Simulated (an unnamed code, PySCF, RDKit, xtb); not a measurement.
# Solving CH3BeN, step by step, part 2 of 3

Only the formula CH3BeN is given. Aim: find the structure of lowest free energy at 298.15 K, then its properties.

xtb, the unnamed code and PySCF; isolated molecules. The steps go on from the part before.

## Step 5: Relaxing the best candidates

3 candidates are relaxed at B3LYP-D3(BJ)/def2-SVP (chosen among the lowest in one piece). The first, c867:

Contents of start.xyz:

```xyz
6

C     -1.062408     0.496323    -0.630157
Be     1.318330    -0.826664    -0.872526
N      0.013796    -0.103660    -0.734103
H      2.423555    -1.437153    -0.995035
H     -1.886708     0.129884    -0.002826
H     -1.267884     1.438900    -1.155774
```

Contents of run.py:

```python
from pyscf import gto, dft
from pyscf.geomopt.geometric_solver import kernel as optimise

mol = gto.M(
    atom='start.xyz',
    verbose=3,
    basis='def2-svp',
    spin=0,
    max_memory=1860,
)

myscf = dft.RKS(mol, xc='b3lyp')
myscf = myscf.density_fit(auxbasis='def2-universal-jkfit')
myscf.conv_tol = 1e-10
myscf.disp = 'd3bj'
myscf.grids.level = 4
myscf.max_cycle = 100
converged, mol_eq = optimise(myscf, maxsteps=100, convergence_set='GAU_TIGHT')
print('converged:', converged)
print(mol_eq.tostring())

myscf.reset(mol_eq)
mol = mol_eq
myscf.kernel()
if not myscf.converged:
    myscf = myscf.newton().run(myscf.mo_coeff, myscf.mo_occ)
e_final = myscf.e_tot
print(f'total energy: {e_final:.8f} hartree')
```

Run with:

```console
$ OMP_NUM_THREADS=1 python run.py
```

Standard output:

```text
#|     Arguments passed to driver run_optimizer():      |#
convergence_set           GAU_TIGHT
maxiter                   100
----------------------------------------------------------
Custom engine selected.
Bonds will be generated from interatomic distances less than 1.20 times sum of covalent radii
18 internal coordinates being used (instead of 18 Cartesians)
Internal coordinate system (atoms numbered from 1):
Distance 1-3
Distance 1-5
Distance 1-6
Distance 2-3
Distance 2-4
Angle 3-1-6
Angle 5-1-6
LinearAngleX 3-2-4
LinearAngleY 3-2-4
LinearAngleX 1-3-2
LinearAngleY 1-3-2
Out-of-Plane 1-3-5-6
Translation-X 1-6
Translation-Y 1-6
Translation-Z 1-6
Rotation-A 1-6
Rotation-B 1-6
Rotation-C 1-6
> ===== Optimization Info: ====
> Job type: Energy minimization
> Maximum number of optimization cycles: 100
> Initial / maximum trust radius (Angstrom): 0.100 / 0.300
> Convergence Criteria:
> Will converge when all 5 criteria are reached:
>  |Delta-E| < 1.00e-06
>  RMS-Grad  < 1.00e-05
>  Max-Grad  < 1.50e-05
>  RMS-Disp  < 4.00e-05
>  Max-Disp  < 6.00e-05
> === End Optimization Info ===

Geometry optimization cycle 1
Cartesian coordinates (Angstrom)
 Atom        New coordinates             dX        dY        dZ
   C  -1.062408   0.496323  -0.630157    0.000000  0.000000  0.000000
  Be   1.318330  -0.826664  -0.872526    0.000000  0.000000  0.000000
   N   0.013796  -0.103660  -0.734103    0.000000  0.000000  0.000000
   H   2.423555  -1.437153  -0.995035    0.000000  0.000000  0.000000
   H  -1.886708   0.129884  -0.002826    0.000000  0.000000  0.000000
   H  -1.267884   1.438900  -1.155774    0.000000  0.000000  0.000000

WARN: Mole.unit (angstrom) is changed to Bohr

converged SCF energy = -109.323667704918
--------------- DFRKS_Scanner gradients ---------------
         x                y                z
0 C     0.0100749717    -0.0057418301    -0.0012854408
1 Be     0.0234975786    -0.0131131079    -0.0024824472
2 N    -0.0270935541     0.0152328506     0.0028445015
3 H    -0.0172519410     0.0095930837     0.0018103261
4 H     0.0078668781     0.0023894944    -0.0051510635
5 H     0.0028948632    -0.0083610628     0.0042667059
----------------------------------------------
cycle 1: E = -109.323667705  dE = -109.324  norm(grad) = 0.0492354
Step    0 : Gradient = 2.010e-02/3.121e-02 (rms/max) Energy = -109.3236677049
Hessian Eigenvalues: 4.50000e-02 5.00000e-02 5.00000e-02 ... 3.38187e-01 3.38362e-01 8.84200e-01

Geometry optimization cycle 2
Cartesian coordinates (Angstrom)
 Atom        New coordinates             dX        dY        dZ
   C  -1.068325   0.499092  -0.625864   -0.005917  0.002769  0.004293
  Be   1.315078  -0.823704  -0.873267   -0.003252  0.002960 -0.000741
   N   0.020488  -0.107150  -0.733997    0.006692 -0.003490  0.000106
   H   2.465228  -1.459456  -1.000422    0.041673 -0.022303 -0.005387
   H  -1.912499   0.136023   0.003599   -0.025791  0.006139  0.006425
   H  -1.280577   1.452860  -1.160635   -0.012693  0.013960 -0.004861
converged SCF energy = -109.325321558498
--------------- DFRKS_Scanner gradients ---------------
         x                y                z
0 C    -0.0004966486    -0.0005307024     0.0013338729
1 Be     0.0017596216    -0.0010191720    -0.0002096413
2 N     0.0010935595     0.0001190458    -0.0006670533
3 H    -0.0012303907     0.0007044497     0.0000885048
4 H    -0.0010344083     0.0005483982    -0.0001767950
5 H    -0.0001032015     0.0001772319    -0.0003656978
----------------------------------------------
cycle 2: E = -109.325321558  dE = -0.00165385  norm(grad) = 0.00342596
Step    1 : Displace = 2.424e-02/4.747e-02 (rms/max) Trust = 1.000e-01 (=) Grad = 1.399e-03/2.044e-03 (rms/max) E (change) = -109.3253215585 (-1.654e-03) Quality = 0.990
Hessian Eigenvalues: 4.50777e-02 4.99999e-02 5.00000e-02 ... 3.38259e-01 3.45111e-01 9.12006e-01

Geometry optimization cycle 3
Cartesian coordinates (Angstrom)
 Atom        New coordinates             dX        dY        dZ
   C  -1.069871   0.502897  -0.637015   -0.001546  0.003805 -0.011152
  Be   1.310652  -0.823305  -0.872427   -0.004426  0.000398  0.000840
   N   0.017824  -0.104986  -0.740544   -0.002664  0.002163 -0.006547
   H   2.464659  -1.464207  -0.992523   -0.000568 -0.004751  0.007899
   H  -1.894064   0.124312   0.008889    0.018434 -0.011711  0.005290
   H  -1.289048   1.463006  -1.157176   -0.008471  0.010145  0.003459
converged SCF energy = -109.325287573037
--------------- DFRKS_Scanner gradients ---------------
         x                y                z
0 C    -0.0002254846     0.0014641601    -0.0032913068
1 Be    -0.0003144271     0.0000775094     0.0001704028
2 N    -0.0004557622    -0.0011599504     0.0017445210
3 H     0.0001863804    -0.0000560100    -0.0000946627
4 H     0.0011513859    -0.0012372622     0.0010950553
5 H    -0.0003541048     0.0009115192     0.0003773636
----------------------------------------------
cycle 3: E = -109.325287573  dE = 3.39855e-05  norm(grad) = 0.00479155
Step    2 : Displace = 1.287e-02/2.238e-02 (rms/max) Trust = 1.414e-01 (+) Grad = 1.956e-03/3.609e-03 (rms/max) E (change) = -109.3252875730 (+3.399e-05) Quality = -0.733
Hessian Eigenvalues: 4.99972e-02 5.00000e-02 5.00000e-02 ... 3.40644e-01 4.37707e-01 8.98068e-01

[... 9 lines left out ...]
converged SCF energy = -109.325339119451
[... 22 lines left out ...]
converged SCF energy = -109.325335536547
[... 22 lines left out ...]
converged SCF energy = -109.325342051034
[... 22 lines left out ...]
converged SCF energy = -109.325343160691
[... 22 lines left out ...]
converged SCF energy = -109.325343240169
[... 22 lines left out ...]
converged SCF energy = -109.325343333354
[... 22 lines left out ...]
converged SCF energy = -109.325343394417
[... 22 lines left out ...]
converged SCF energy = -109.325343417003
[... 22 lines left out ...]
converged SCF energy = -109.325343430034
[... 22 lines left out ...]
converged SCF energy = -109.325343436287
[... 22 lines left out ...]
converged SCF energy = -109.325343435862
[... 22 lines left out ...]
converged SCF energy = -109.325343438111
[... 22 lines left out ...]
converged SCF energy = -109.32534343685
[... 22 lines left out ...]
converged SCF energy = -109.325343435607
[... 22 lines left out ...]
converged SCF energy = -109.325343438186
[... 22 lines left out ...]
converged SCF energy = -109.325343441059
[... 13 lines left out ...]
Geometry optimization cycle 20
Cartesian coordinates (Angstrom)
 Atom        New coordinates             dX        dY        dZ
   C  -1.063481   0.501236  -0.630486    0.000245 -0.000012 -0.000035
  Be   1.317556  -0.822402  -0.875688    0.000242 -0.000001 -0.000073
   N   0.024986  -0.103308  -0.742768    0.000188 -0.000111 -0.000038
   H   2.470605  -1.463950  -0.994264    0.000280  0.000049 -0.000011
   H  -1.897815   0.129751   0.005763    0.000239  0.000039 -0.000009
   H  -1.280850   1.456837  -1.158210    0.000304  0.000011 -0.000022
converged SCF energy = -109.325343443647
--------------- DFRKS_Scanner gradients ---------------
         x                y                z
0 C    -0.0000005224    -0.0000003401    -0.0000053377
1 Be    -0.0000043128     0.0000004385    -0.0000018065
2 N    -0.0000013818     0.0000025091     0.0000042376
3 H    -0.0000020548    -0.0000012854     0.0000015593
4 H    -0.0000006061    -0.0000029643     0.0000024553
5 H    -0.0000031744     0.0000018270     0.0000004290
----------------------------------------------
cycle 20: E = -109.325343444  dE = -2.58807e-09  norm(grad) = 1.06859e-05
Step   19 : Displace = 6.734e-05/1.235e-04 (rms/max) Trust = 6.241e-05 (+) Grad = 4.362e-06/5.374e-06 (rms/max) E (change) = -109.3253434436 (-2.588e-09) Quality = 0.378
Hessian Eigenvalues: 1.06856e-03 2.05003e-02 4.92691e-02 ... 3.50252e-01 8.36944e-01 9.77256e-01

Geometry optimization cycle 21
Cartesian coordinates (Angstrom)
 Atom        New coordinates             dX        dY        dZ
   C  -1.063295   0.501224  -0.630504    0.000187 -0.000012 -0.000018
  Be   1.317744  -0.822412  -0.875727    0.000188 -0.000010 -0.000039
   N   0.025134  -0.103394  -0.742780    0.000148 -0.000085 -0.000013
   H   2.470828  -1.463902  -0.994299    0.000223  0.000049 -0.000035
   H  -1.897651   0.129796   0.005746    0.000164  0.000044 -0.000016
   H  -1.280604   1.456833  -1.158234    0.000246 -0.000003 -0.000025
converged SCF energy = -109.32534344527
--------------- DFRKS_Scanner gradients ---------------
         x                y                z
0 C    -0.0000004151     0.0000009573    -0.0000049634
1 Be    -0.0000036151     0.0000013792    -0.0000018610
2 N    -0.0000024977     0.0000002753     0.0000036698
3 H    -0.0000017844    -0.0000014266     0.0000017435
4 H    -0.0000004726    -0.0000027032     0.0000023060
5 H    -0.0000032596     0.0000016820     0.0000006499
----------------------------------------------
cycle 21: E = -109.325343445  dE = -1.62282e-09  norm(grad) = 9.94609e-06
Step   20 : Displace = 5.633e-05/9.433e-05 (rms/max) Trust = 6.241e-05 (=) Grad = 4.060e-06/5.072e-06 (rms/max) E (change) = -109.3253434453 (-1.623e-09) Quality = 0.327
Hessian Eigenvalues: 6.39082e-04 2.20522e-02 4.94409e-02 ... 3.49179e-01 6.55616e-01 9.28234e-01

Geometry optimization cycle 22
Cartesian coordinates (Angstrom)
 Atom        New coordinates             dX        dY        dZ
   C  -1.063116   0.501209  -0.630514    0.000178 -0.000014 -0.000011
  Be   1.317923  -0.822430  -0.875748    0.000179 -0.000017 -0.000020
   N   0.025281  -0.103471  -0.742776    0.000146 -0.000077  0.000004
   H   2.471042  -1.463848  -0.994356    0.000214  0.000054 -0.000057
   H  -1.897511   0.129847   0.005722    0.000141  0.000051 -0.000024
   H  -1.280359   1.456821  -1.158267    0.000245 -0.000012 -0.000032
converged SCF energy = -109.325343446712
--------------- DFRKS_Scanner gradients ---------------
         x                y                z
0 C    -0.0000035847     0.0000017129    -0.0000017674
1 Be    -0.0000023615     0.0000008903    -0.0000010025
2 N    -0.0000008800    -0.0000008673     0.0000012377
3 H    -0.0000016864    -0.0000010016     0.0000012888
4 H    -0.0000010364    -0.0000011855     0.0000011804
5 H    -0.0000024891     0.0000005985     0.0000006145
----------------------------------------------
cycle 22: E = -109.325343447  dE = -1.44182e-09  norm(grad) = 6.7567e-06
Step   21 : Displace = 6.088e-05/8.806e-05 (rms/max) Trust = 6.241e-05 (=) Grad = 2.758e-06/4.348e-06 (rms/max) E (change) = -109.3253434467 (-1.442e-09) Quality = 0.301
Hessian Eigenvalues: 4.72624e-04 2.57828e-02 4.99068e-02 ... 3.50316e-01 5.06892e-01 9.51676e-01

Geometry optimization cycle 23
Cartesian coordinates (Angstrom)
 Atom        New coordinates             dX        dY        dZ
   C  -1.062738   0.501193  -0.630549    0.000379 -0.000017 -0.000035
  Be   1.318300  -0.822446  -0.875793    0.000377 -0.000016 -0.000045
   N   0.025627  -0.103549  -0.742784    0.000346 -0.000078 -0.000008
   H   2.471451  -1.463794  -0.994450    0.000409  0.000053 -0.000094
   H  -1.897173   0.129895   0.005669    0.000337  0.000048 -0.000053
   H  -1.279913   1.456805  -1.158328    0.000446 -0.000016 -0.000061
converged SCF energy = -109.325343447766
--------------- DFRKS_Scanner gradients ---------------
         x                y                z
0 C    -0.0000034603     0.0000011669     0.0000006540
1 Be    -0.0000016997     0.0000006742    -0.0000003194
2 N    -0.0000009439    -0.0000012523    -0.0000003469
3 H    -0.0000019312    -0.0000003977     0.0000008656
4 H    -0.0000019947    -0.0000001914     0.0000004945
5 H    -0.0000020015     0.0000001302     0.0000002144
----------------------------------------------
cycle 23: E = -109.325343448  dE = -1.05392e-09  norm(grad) = 5.7231e-06
Step   22 : Displace = 6.347e-05/9.229e-05 (rms/max) Trust = 6.241e-05 (=) Grad = 2.336e-06/3.710e-06 (rms/max) E (change) = -109.3253434478 (-1.054e-09) Quality = 0.117
Hessian Eigenvalues: 2.72955e-04 3.03936e-02 4.99967e-02 ... 3.50301e-01 5.15707e-01 9.54432e-01

Geometry optimization cycle 24
Cartesian coordinates (Angstrom)
 Atom        New coordinates             dX        dY        dZ
   C  -1.062377   0.501184  -0.630588    0.000360 -0.000009 -0.000039
  Be   1.318659  -0.822455  -0.875836    0.000358 -0.000009 -0.000043
   N   0.025973  -0.103586  -0.742803    0.000346 -0.000037 -0.000019
   H   2.471824  -1.463771  -0.994528    0.000372  0.000024 -0.000078
   H  -1.896834   0.129915   0.005619    0.000339  0.000021 -0.000051
   H  -1.279521   1.456794  -1.158382    0.000392 -0.000011 -0.000054
converged SCF energy = -109.325343448151
--------------- DFRKS_Scanner gradients ---------------
         x                y                z
0 C    -0.0000014610    -0.0000002065     0.0000012074
1 Be    -0.0000017881     0.0000005950     0.0000000713
2 N    -0.0000033142    -0.0000000745    -0.0000004022
3 H    -0.0000019232    -0.0000001362     0.0000005587
4 H    -0.0000017455     0.0000004522    -0.0000002260
5 H    -0.0000017961    -0.0000005080     0.0000003599
----------------------------------------------
cycle 24: E = -109.325343448  dE = -3.85214e-10  norm(grad) = 5.41186e-06
Step   23 : Displace = 3.203e-05/4.659e-05 (rms/max) Trust = 3.120e-05 (-) Grad = 2.209e-06/3.339e-06 (rms/max) E (change) = -109.3253434482 (-3.852e-10) Quality = 0.046
Hessian Eigenvalues: 2.72955e-04 3.03936e-02 4.99967e-02 ... 3.50301e-01 5.15707e-01 9.54432e-01
Converged! =D

converged: True
C          -1.06237731        0.50118353       -0.63058838
Be          1.31865879       -0.82245463       -0.87583570
N           0.02597259       -0.10358610       -0.74280301
H           2.47182368       -1.46377058       -0.99452799
H          -1.89683426        0.12991538        0.00561863
H          -1.27952140        1.45679445       -1.15838207
converged SCF energy = -109.325343448151
total energy: -109.32534345 hartree
```

Energy change by step (eV): 0.0000, -0.0450, -0.0441, -0.0455, -0.0454, -0.0456, -0.0456, -0.0456, -0.0456, -0.0456, -0.0456, -0.0456, -0.0456, -0.0456, -0.0456, -0.0456, -0.0456, -0.0456, -0.0456, -0.0456, -0.0456, -0.0456, -0.0456, -0.0456.

After the run. Bond lengths: C1–N3 1.250 Å, Be2–N3 1.485 Å, Be2–H4 1.325 Å, C1–H5 1.113 Å, C1–H6 1.113 Å. Angles: C1–N3–Be2 180.0°, N3–C1–H5 122.9°, N3–C1–H6 122.9°, N3–Be2–H4 180.0°, H5–C1–H6 114.3°.

## Step 6: The relaxed candidates

| label | spin | r2SCAN-D4/def2-SVP (kcal/mol) | B3LYP-D3(BJ)/def2-SVP, relaxed (kcal/mol) |
| --- | --- | --- | --- |
| c867 | singlet | 0.0 | 0.0 |
| c095a | singlet | 14.0 | 15.8 |
| c002 | singlet | 32.0 | 26.8 |

c867: Bond lengths: C1–N3 1.250 Å, Be2–N3 1.485 Å, Be2–H4 1.325 Å, C1–H5 1.113 Å, C1–H6 1.113 Å. Angles: C1–N3–Be2 180.0°, N3–C1–H5 122.9°, N3–C1–H6 122.9°, N3–Be2–H4 180.0°, H5–C1–H6 114.3°.

c095a: Bond lengths: C1–Be2 1.694 Å, C1–N3 1.293 Å, Be2–N3 1.646 Å, Be2–H4 1.332 Å, C1–H5 1.103 Å, N3–H6 1.027 Å. Angles: C1–Be2–N3 45.5°, Be2–C1–N3 65.2°, C1–N3–Be2 69.2°, C1–Be2–H4 165.7°, N3–Be2–H4 148.8°, Be2–C1–H5 172.5°, N3–C1–H5 122.3°, C1–N3–H6 125.4°, Be2–N3–H6 165.4°.

c002: Bond lengths: C1–N3 1.151 Å, Be2–N3 1.784 Å, Be2–H4 1.356 Å, Be2–H5 1.356 Å, C1–H6 1.081 Å. Angles: C1–N3–Be2 180.0°, N3–C1–H6 180.0°, N3–Be2–H4 108.7°, N3–Be2–H5 108.7°, H4–Be2–H5 142.6°.

## Step 7: Harmonic analysis of the finalists

The lowest few in one piece go on as finalists. Harmonic vibrations at B3LYP-D3(BJ)/def2-SVP test each finalist and give the zero-point energy and the thermal terms. The first, c867:

Contents of input.yaml:

```yaml
crystal:
  periodic: [false, false, false]
  atoms:
    - {symbol: C, position_ang: [-1.062377, 0.501184, -0.630588]}
    - {symbol: Be, position_ang: [1.318659, -0.822455, -0.875836]}
    - {symbol: "N", position_ang: [0.025973, -0.103586, -0.742803]}
    - {symbol: H, position_ang: [2.471824, -1.463771, -0.994528]}
    - {symbol: H, position_ang: [-1.896834, 0.129915, 0.005619]}
    - {symbol: H, position_ang: [-1.279521, 1.456794, -1.158382]}
basis:
  gaussian:
    orbitals: def2-SVP
hamiltonian:
  xc: {name: B3LYP}
  dispersion: d3bj
scf:
  lower_state_search: "off"
phonons: {}
```

Run with:

```console
$ dft run input.yaml --threads 1 --pin off --max-ram 2610MiB --events-out events.jsonl --progress --plain --runs-dir runs
```

Standard output, cut to the lines that bear on the results:

```text
Warning: RAYON_NUM_THREADS=1 ignored (pool sized by the plan → 1); use --threads N
Functional definition: B3LYP
  name "B3LYP"
[...]
619 factors; integrals over basis functions are off by at most 3.7e-4 eV
[...]
mean field -2974.76097270 eV, -109.3204493814 hartree, gradient 4.2e-7 eV, S^2 0.000000; 0 other end points of the search recorded, 0 dependent functions left out
[...]
Atom 4 at    -1.896834     0.129915     0.005619 Å, force     0.000607     0.000244    -0.000402 eV/Å
Atom 5 at    -1.279521     1.456794    -1.158382 Å, force     0.000203    -0.000562     0.000319 eV/Å
Dipole moment:    -0.414601     0.230423     0.042745 e Å
Vibrations: 153.09 247.90 579.23 616.25 978.85 1118.11 1191.07 1518.42 1891.69 2223.05 2932.17 2986.83 cm⁻¹, zero-point energy 1.018943 eV
Checks for a lower state left out: stability, starts, cluster_reference, orbital_swaps, neighbouring_geometries, increment
```

Wall time 76 s (1 thread of AMD EPYC (Zen 3), shared host).

## Step 8: Zero-point energy and free-energy terms

At 298.15 K and 1 atm, ideal gas, rigid rotor and harmonic oscillator:

| label | SMILES | spin | point group | lowest mode (cm⁻¹) | zero-point (kcal/mol) | G − E (kcal/mol) |
| --- | --- | --- | --- | --- | --- | --- |
| c867 | [BeH][N]=C | singlet | C2v | 153 | 23.5 | 8.6 |
| c095a | [BeH]1[CH][NH]1 ‡ | singlet | Cs | 511 | 24.2 | 9.1 |
| c002 | [BeH2][N][CH] ‡ | singlet | C2v | 185 | 20.4 | 5.2 |


## Step 9: Energies at the top level

Single points at CCSD(T)/def2-TZVPP on the refined geometries decide the order.

c867, CCSD(T)/def2-TZVPP:

Changes to input.yaml since step 7:

```diff
@@ -11,8 +11,5 @@
   gaussian:
-    orbitals: def2-SVP
-hamiltonian:
-  xc: {name: B3LYP}
-  dispersion: d3bj
-scf:
-  lower_state_search: "off"
-phonons: {}
+    orbitals: def2-TZVPP
+correlation:
+  method: ccsd_t
+  frozen_orbitals: {Be: 0, C: 1, "N": 1, H: 0}
```

Run with:

```console
$ dft run input.yaml --threads 1 --pin off --max-ram 2610MiB --events-out events.jsonl --progress --plain --runs-dir runs
```

Standard output, cut to the lines that bear on the results:

```text
Warning: RAYON_NUM_THREADS=1 ignored (pool sized by the plan → 1); use --threads N
Functional definition: HF
  name "HF"
[...]
764 factors; integrals over basis functions are off by at most 7.6e-4 eV
[...]
mean field -2958.72584862 eV, -108.7311694403 hartree, gradient 8.8e-7 eV, S^2 0.000000; 0 other end points of the search recorded, 0 dependent functions left out
2 core orbitals not correlated: weight in the atoms' cores, before any rotation towards them, 1.000 or more for the frozen orbitals, at most 0.000 for the correlated occupied ones
reference -2958.72584862 eV, -108.7311694403 hartree; 8, 8 occupied and 113, 113 virtual orbitals, 764 factors
second order -11.77775272 eV of doubles, -0.00000000 eV of singles
cycle   1  -12.02758992 eV  change   -2.5e-1 eV  update   8.0e-2
[...]
cycle   9  -12.44765827 eV  change    7.2e-6 eV  update   1.4e-5
perturbative correction -0.49820497 eV, -0.0183086950 hartree
Total energy: -2971.67171186 eV, -109.2069211393 hartree
```

Wall time 29 s (1 thread of AMD EPYC (Zen 3), shared host); peak memory 0.59 GiB.

## Step 10: c095a at CCSD(T)/def2-TZVPP

Contents of input.yaml:

```yaml
basis:
  gaussian: {orbitals: def2-TZVPP}
crystal:
  periodic: [false, false, false]
  atoms:
    - {symbol: C, position_ang: [-0.843240, 1.170835, 1.539278]}
    - {symbol: Be, position_ang: [-2.008774, -0.032050, 1.282676]}
    - {symbol: "N", position_ang: [-1.542918, 1.315929, 0.461726]}
    - {symbol: H, position_ang: [-2.804470, -1.096937, 1.367143]}
    - {symbol: H, position_ang: [-0.050838, 1.882022, 1.827159]}
    - {symbol: H, position_ang: [-1.439479, 2.080439, -0.216123]}
correlation: {method: ccsd_t, frozen_orbitals: {Be: 0, C: 1, "N": 1, H: 0}}
```

Run with:

```console
$ dft run input.yaml --threads 1 --pin off --max-ram 2610MiB --events-out events.jsonl --progress --plain --runs-dir runs
```

Standard output, cut to the lines that bear on the results:

```text
Warning: RAYON_NUM_THREADS=1 ignored (pool sized by the plan → 1); use --threads N
[... 2 set-up lines as earlier in the session ...]
[...]
766 factors; integrals over basis functions are off by at most 8.2e-4 eV
[...]
mean field -2958.09755143 eV, -108.7080799446 hartree, gradient 1.9e-6 eV, S^2 0.000000; 0 other end points of the search recorded, 0 dependent functions left out
2 core orbitals not correlated: weight in the atoms' cores, before any rotation towards them, 1.000 or more for the frozen orbitals, at most 0.000 for the correlated occupied ones
reference -2958.09755143 eV, -108.7080799446 hartree; 8, 8 occupied and 113, 113 virtual orbitals, 766 factors
second order -11.81562651 eV of doubles, -0.00000000 eV of singles
cycle   1  -12.10729933 eV  change   -2.9e-1 eV  update   7.8e-2
[...]
cycle   9  -12.51075087 eV  change    3.7e-6 eV  update   1.2e-5
perturbative correction -0.50069206 eV, -0.0184000940 hartree
Total energy: -2971.10899437 eV, -109.1862416529 hartree
```

It took 30 s on 1 thread of AMD EPYC (Zen 3), shared host; peak memory 0.59 GiB.

(Continued in part 3 of 3.)
